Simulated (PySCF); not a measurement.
**ClF₇: structure of the singlet**

The task is one start of a wider search on ClF₇: the singlet, built as pentagonal bipyramidal. It is relaxed, tested by its Hessian and followed downhill if it is a saddle.

Method: PBE0, basis Cl def2-SVP, F def2-SVP, no relativity, density fitting; program: PySCF 2.14.0.

## Step 1: The starting structure

8 atoms, charge 0, spin multiplicity 1.

Bond lengths: Cl1–F2 1.630 Å, Cl1–F3 1.630 Å, Cl1–F4 1.630 Å, Cl1–F5 1.630 Å, Cl1–F6 1.630 Å, Cl1–F7 1.630 Å, Cl1–F8 1.630 Å. Angles: F2–Cl1–F3 180.0°, F2–Cl1–F4 90.0°, F2–Cl1–F5 90.0°, F2–Cl1–F6 90.0°, F2–Cl1–F7 90.0°, F2–Cl1–F8 90.0°, F3–Cl1–F4 90.0°, F3–Cl1–F5 90.0°, F3–Cl1–F6 90.0°, F3–Cl1–F7 90.0°, F3–Cl1–F8 90.0°, F4–Cl1–F5 72.0°, F4–Cl1–F6 144.0°, F4–Cl1–F7 144.0°, F4–Cl1–F8 72.0°, F5–Cl1–F6 72.0°, F5–Cl1–F7 144.0°, F5–Cl1–F8 144.0° and more.

```xyz
8
charge 0 multiplicity 1
Cl    0.0000    0.0000    0.0000
F     0.0000    0.0000    1.6300
F     0.0000    0.0000   -1.6300
F     1.6300    0.0000    0.0000
F     0.5037    1.5502    0.0000
F    -1.3187    0.9581    0.0000
F    -1.3187   -0.9581    0.0000
F     0.5037   -1.5502    0.0000
```

## Step 2: Pentagonal bipyramidal start, singlet: relaxation

The steps below are one call of a driver around PySCF. For each, scf.py gives the equivalent set-up of the SCF; relaxations use the driver's own optimiser. Before each start the driver seeks the lowest SCF state from one or more starting densities and follows internal instabilities, so scf.py alone need not reach the same state.

The program finds D5h symmetry in the start, which this walk keeps.

Contents of scf.py:

```python
from pyscf import gto, scf, dft
mol = gto.M(atom='''
Cl     0.000000     0.000000    -0.000000
F      0.000000    -0.000000     1.630000
F     -0.000000     0.000000    -1.630000
F      1.629995     0.000009    -0.000000
F      0.503687     1.550220     0.000000
F     -1.318699     0.958079     0.000000
F     -1.318688    -0.958095    -0.000000
F      0.503705    -1.550214    -0.000000''',
    basis={'Cl': 'def2-SVP', 'F': 'def2-SVP'},
    charge=0, spin=0)
mf = dft.RKS(mol, xc='PBE0')
mf.grids.atom_grid = (50, 194)
aux = {'Cl': 'def2-universal-JKFIT', 'F': 'def2-universal-JKFIT'}
mf = mf.density_fit(auxbasis=aux)
mf.kernel()
```

Steps of the walk:

| step | energy (Eh) | change (kJ/mol) | largest symmetric gradient (Eh/bohr) |
| --- | --- | --- | --- |
| 0 | -1156.808413 | 0.00 | 0.07935 |
| 1 | -1156.852931 | -116.88 | 0.01006 |
| 2 | -1156.854011 | -119.72 | 0.00326 |
| 3 | -1156.854139 | -120.05 | 0.00021 |
| 4 | -1156.854140 | -120.05 | 0.00001 |

The walk ran for 14 s (4 threads, shared host).

Geometry (Å) and forces (eV/Å) at some steps:

```
step 0
Cl   0.000   0.000   0.000   0.011   0.000   0.000
F    0.000   0.000   1.630   0.000   0.000  -0.606
F    0.000   0.000  -1.630   0.000   0.000   0.606
F    1.630   0.000   0.000   4.096   0.000   0.000
F    0.504   1.550   0.000   1.254   3.879   0.000
F   -1.319   0.958   0.000  -3.307   2.384   0.000
F   -1.319  -0.958   0.000  -3.307  -2.384   0.000
F    0.504  -1.550   0.000   1.254  -3.879   0.000
step 1
Cl   0.000   0.000   0.000   0.004   0.000   0.000
F    0.000   0.000   1.603   0.001   0.000  -0.196
F    0.000   0.000  -1.603   0.001   0.000   0.196
F    1.743   0.000   0.000   0.521   0.000   0.000
F    0.538   1.657   0.000   0.153   0.497   0.000
F   -1.410   1.024   0.000  -0.417   0.297   0.000
F   -1.410  -1.024   0.000  -0.417  -0.297   0.000
F    0.539  -1.657   0.000   0.153  -0.497   0.000
step 2
Cl   0.000   0.000   0.000   0.000   0.000   0.000
F    0.000   0.000   1.593   0.001   0.000   0.039
F    0.000   0.000  -1.593   0.001   0.000  -0.039
F    1.759   0.000   0.000   0.170   0.000   0.000
F    0.544   1.673   0.000   0.047   0.165   0.000
F   -1.423   1.034   0.000  -0.133   0.093   0.000
F   -1.423  -1.034   0.000  -0.133  -0.093   0.000
F    0.544  -1.673   0.000   0.047  -0.165   0.000
step 4
Cl   0.000   0.000   0.000  -0.001   0.000   0.000
F    0.000   0.000   1.594   0.001   0.000   0.000
F    0.000   0.000  -1.594   0.001   0.000   0.000
F    1.767   0.000   0.000   0.002   0.000   0.000
F    0.546   1.681   0.000  -0.004   0.006   0.000
F   -1.430   1.039   0.000   0.003  -0.004   0.000
F   -1.430  -1.039   0.000   0.003   0.004   0.000
F    0.546  -1.681   0.000  -0.004  -0.006   0.000
```

It settles in D5h symmetry, 120.1 kJ/mol below the start, after 4 steps: Cl–F 1.594 Å (×2), Cl–F 1.767 Å (×5); F–Cl–F 72.0° (×5), F–Cl–F 90.0° (×10), F–Cl–F 144.0° (×5), F–Cl–F 180.0°.

## Step 3: Is it a minimum? Harmonic modes

On the finer grid the gradient is checked again; gradients at displacements of ±0.01 bohr then give force constants and infrared intensities.

scf.py: that of step 2 with these lines changed.

```diff
@@ -3,8 +3,8 @@
-Cl     0.000000     0.000000    -0.000000
-F      0.000000    -0.000000     1.630000
-F     -0.000000     0.000000    -1.630000
-F      1.629995     0.000009    -0.000000
-F      0.503687     1.550220     0.000000
-F     -1.318699     0.958079     0.000000
-F     -1.318688    -0.958095    -0.000000
-F      0.503705    -1.550214    -0.000000''',
+Cl    -0.000000     0.000000     0.000000
+F     -0.000000    -0.000000     1.593991
+F      0.000000     0.000000    -1.593991
+F      1.767292     0.000010     0.000000
+F      0.546114     1.680798     0.000000
+F     -1.429775     1.038780     0.000000
+F     -1.429763    -1.038797    -0.000000
+F      0.546133    -1.680792    -0.000000''',
@@ -14 +14 @@
-mf.grids.atom_grid = (50, 194)
+mf.grids.atom_grid = (75, 302)
```

This SCF starts from the last density.

SCF at the final geometry:

```text
init E= -1156.85405386609
  HOMO = -0.388388333730539  LUMO = -0.278674825012104  gap/eV = 2.98546
cycle= 1 E= -1156.85405386555  delta_E= 5.37e-10  |g|= 5.94e-05  |ddm|= 6.52e-05
  HOMO = -0.388386313700036  LUMO = -0.278674812442218  gap/eV = 2.98540
cycle= 2 E= -1156.85405386203  delta_E= 3.52e-09  |g|= 0.000151  |ddm|= 0.000166
  HOMO = -0.388387315692993  LUMO = -0.278674629741864  gap/eV = 2.98543
cycle= 3 E= -1156.8540538662  delta_E= -4.17e-09  |g|= 3.33e-06  |ddm|= 0.00012
  HOMO = -0.388387533948331  LUMO = -0.278674646604775  gap/eV = 2.98544
cycle= 4 E= -1156.8540538662  delta_E= -2.5e-12  |g|= 4.18e-07  |ddm|= 2.57e-06
  HOMO = -0.388387556309235  LUMO = -0.278674733898741  gap/eV = 2.98544
Extra cycle  E= -1156.85405386619  delta_E= 4.77e-12  |g|= 7.01e-07  |ddm|= 8.41e-07
converged SCF energy = -1156.85405386619
```

The whole step took 61 s.

Geometry: D5h; Cl–F 1.594 Å (×2), Cl–F 1.767 Å (×5); F–Cl–F 72.0° (×5), F–Cl–F 90.0° (×10), F–Cl–F 144.0° (×5), F–Cl–F 180.0°.

Modes, for the most abundant isotopes:

| symmetry | ω (cm⁻¹) | IR (km/mol) | type |
| --- | --- | --- | --- |
| e2'' | 125 | 0.0 | bend |
| e1' | 308 | 12.6 | bend |
| e1'' | 381 | 0.0 | bend |
| e2' | 391 | 0.0 | stretch |
| a2'' | 459 | 14.4 | bend |
| a1' | 529 | 0.0 | stretch |
| e1' | 561 | 31.0 | stretch |
| a1' | 634 | 0.0 | stretch |
| e1' | 659 | 659 | mixed |
| e2' | 669 | 0.0 | bend |
| a2'' | 926 | 301 | mixed |

No imaginary mode, so this is a minimum.

Properties at this point:

```
Dipole moment                                                   : 0.00 D
Highest occupied level                                          : -10.57 eV
Lowest empty level                                              : -7.58 eV
Rotational constants                                            : 0.06884, 0.06884, 0.05682 cm⁻¹
Zero-point energy                                               : 52.2 kJ/mol
Principal polarisabilities                                      : 27.1, 37.0, 37.0 bohr³
Atomisation energy without zero-point energy                    : 452 kJ/mol
Principal traceless quadrupole moments about the centre of mass : -2.58, -2.58, 5.16 D Å
Entropy at 298.15 K and 1 bar                                   : 343.4 J/(mol K)
Heat capacity Cp at 298.15 K                                    : 129.3 J/(mol K)
Enthalpy at 298.15 K above 0 K                                  : 23.09 kJ/mol
Rotational symmetry number                                      : 10
```

Populations by atom (charges in e):

| atom | Mulliken | Löwdin | polar tensor | Mayer order to Cl1 |
| --- | --- | --- | --- | --- |
| Cl1 | 1.33 | 1.66 | 3.06 | – |
| F2,3 | -0.15 | -0.17 | -0.49 | 0.81 |
| F4,5,6,7,8 | -0.21 | -0.27 | -0.41 | 0.64 |

Mulliken populations on Cl1: s 5.67, p 9.34, d 0.66.

## Step 4: Outcome

```
                                 quantity                                                                                                                        value
                                  minimum                                                                                                                 singlet, D5h
                                 geometry               Cl–F 1.594 Å (×2), Cl–F 1.767 Å (×5); F–Cl–F 72.0° (×5), F–Cl–F 90.0° (×10), F–Cl–F 144.0° (×5), F–Cl–F 180.0°
                       wavenumbers (cm⁻¹)  125 (e2''), 308 (e1'), 381 (e1''), 391 (e2'), 459 (a2''), 529 (a1'), 561 (e1'), 634 (a1'), 659 (e1'), 669 (e2'), 926 (a2'')
                            dipole moment                                                                                                                       0.00 D
     highest occupied, lowest empty level                                                                                                             -10.57, -7.58 eV
               polar-tensor charge of Cl1                                                                                                                      +3.06 e
                        zero-point energy                                                                                                                  52.2 kJ/mol
                      entropy at 298.15 K                                                                                                              343.4 J/(mol K)
atomisation energy (no zero-point energy)                                                                                                                   452 kJ/mol
```

What this shows: The molecule stays D5h, as typed, and the end point is a minimum. The strongest infrared band lies at 659 cm⁻¹ (e1', mixed). The dipole vanishes although Cl1 carries +3.1 e by the polar tensor: the bond dipoles cancel. Only this shape and spin were tried, so other structures or states may lie lower.

The search up to here took 77 s.
